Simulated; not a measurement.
# Zr4S8N: the cost of one run

Computed with an electronic-structure code (DFT PBE+D3(BJ), scalar-relativistic, plane waves, PAW, unless a step's input says otherwise).

3 further runs of the same task are left out: 1 that didn't finish, 2 set aside as unsound or not needed.

## (1) The structure to begin with

The structure is triclinic, space group P1 (No. 1). The conventional cell has a = 7.298 Å, b = 7.298 Å, c = 18.417 Å, α = 90.00°, β = 90.00°, γ = 120.00°. Zr (site symmetry 1) is surrounded by 6 S at 2.56 Å. Zr (site symmetry 1) is surrounded by 1 N at 2.12 Å and 6 S at 2.56 Å. S (site symmetry 1) has 1 N at 1.71 Å as nearest neighbours. S (site symmetry 1) has 3 Zr at 2.56 Å as nearest neighbours. S (site symmetry 1) has 1 N at 2.27 Å and 3 Zr at 2.56 Å as nearest neighbours. Only part of the 13 independent sites is listed.

As a file:

```xyz
13
Lattice="7.2985 0.0000 0.0000 -3.6492 6.3207 0.0000 0.0000 0.0000 18.4173" Properties=species:S:1:pos:R:3 pbc="T T T"
Zr    0.0000    0.0000    5.4587
Zr   -1.8246    3.1603    5.4587
Zr    3.6492    0.0000    5.4587
Zr    1.8246    3.1603    5.4587
S     0.0000    2.1069    6.9173
S    -1.8246    5.2672    6.9173
S     3.6492    2.1069    6.9173
S     1.8246    5.2672    6.9173
S     1.8246    1.0534    4.0000
S     0.0000    4.2138    4.0000
S     5.4739    1.0534    4.0000
S     3.6492    4.2138    4.0000
N     1.2164    3.1603    7.4942
```


## (4) Plan of the scan

Atoms count from 1 in the order of the input.

N is moved over the surface cell; relaxed at each place: the height of the adsorbate's atoms; substrate rigid; the origin of the map has the adsorbate above S5.

- position of N13 along the first surface vector, from above S5: 6 values from 0.000 to 0.833, periodic
- position of N13 along the second surface vector, from above S5: 6 values from 0.000 to 0.833, periodic

Relaxed at each point: the height of the adsorbate's atoms; substrate rigid. Points are written as (first, second).

The two vectors of the plane (Å): (3.649, 0.000, 0.000); (-1.825, 3.160, 0.000).

(The set-up runs are not shown.)

## (5) Point (0/6, 0/6) of the map's two axes

File input.yaml:

```yaml
crystal:
  lattice:
    - [7.2984886156, -1.0e-10, 0.0]
    - [-3.6492443077, 6.3206765503, 0.0]
    - [0.0, 0.0, 18.4173079294]
  atoms:
    - { symbol: Zr, position: [0.0, 0.0, 0.2963871802] }
    - { symbol: Zr, position: [0.0, 0.5, 0.2963871802] }
    - { symbol: Zr, position: [0.5, 0.0, 0.2963871802] }
    - { symbol: Zr, position: [0.5, 0.5, 0.2963871802] }
    - { symbol: S, position: [0.1666666667, 0.3333333333, 0.3755873527] }
    - { symbol: S, position: [0.1666666667, 0.8333333333, 0.3755873527] }
    - { symbol: S, position: [0.6666666667, 0.3333333333, 0.3755873527] }
    - { symbol: S, position: [0.6666666667, 0.8333333333, 0.3755873527] }
    - { symbol: S, position: [0.3333333333, 0.1666666667, 0.2171870078] }
    - { symbol: S, position: [0.3333333333, 0.6666666667, 0.2171870078] }
    - { symbol: S, position: [0.8333333333, 0.1666666667, 0.2171870078] }
    - { symbol: S, position: [0.8333333333, 0.6666666667, 0.2171870078] }
    - { symbol: "N", position: [0.1666666667, 0.3333333333, 0.4711496361], spin: 3.0 }
basis:
  ecutwfc: 420
kpoints:
  mp_grid: { grid: [6, 6, 1] }
hamiltonian:
  xc: pbe
  pseudopotentials: { kind: paw, paw: { folder: soft_1 } }
  dispersion: d3bj
scf:
  occupations: { method: gaussian, width: 0.05 }
output:
  forces: true
  eigenvalues: true
  populations: true
magnetization:
  spin_polarized: true
relax:
  adjacent_minimum: "off"
  f_tol: 0.025
  max_steps: 16
  constraints:
    - { sites: [0, 1, 2, 3, 4, 5, 6, 7, 8, 9, 10, 11] }
    - { sites: [12], fix: xy }
efield:
  axis: 3
  dipole_correction: true
  ramp_width: 0.04
```

The run is started by

```bash
> dft run input.yaml --threads 4 --pin off --max-ram 12288MiB --backend cpu --events-out ev --progress --plain --runs-dir out
```

What time and memory should one allow on 4 threads of Arm Neoverse V1, shared host?

About 2.3 min, with a peak of 1.8 GiB.
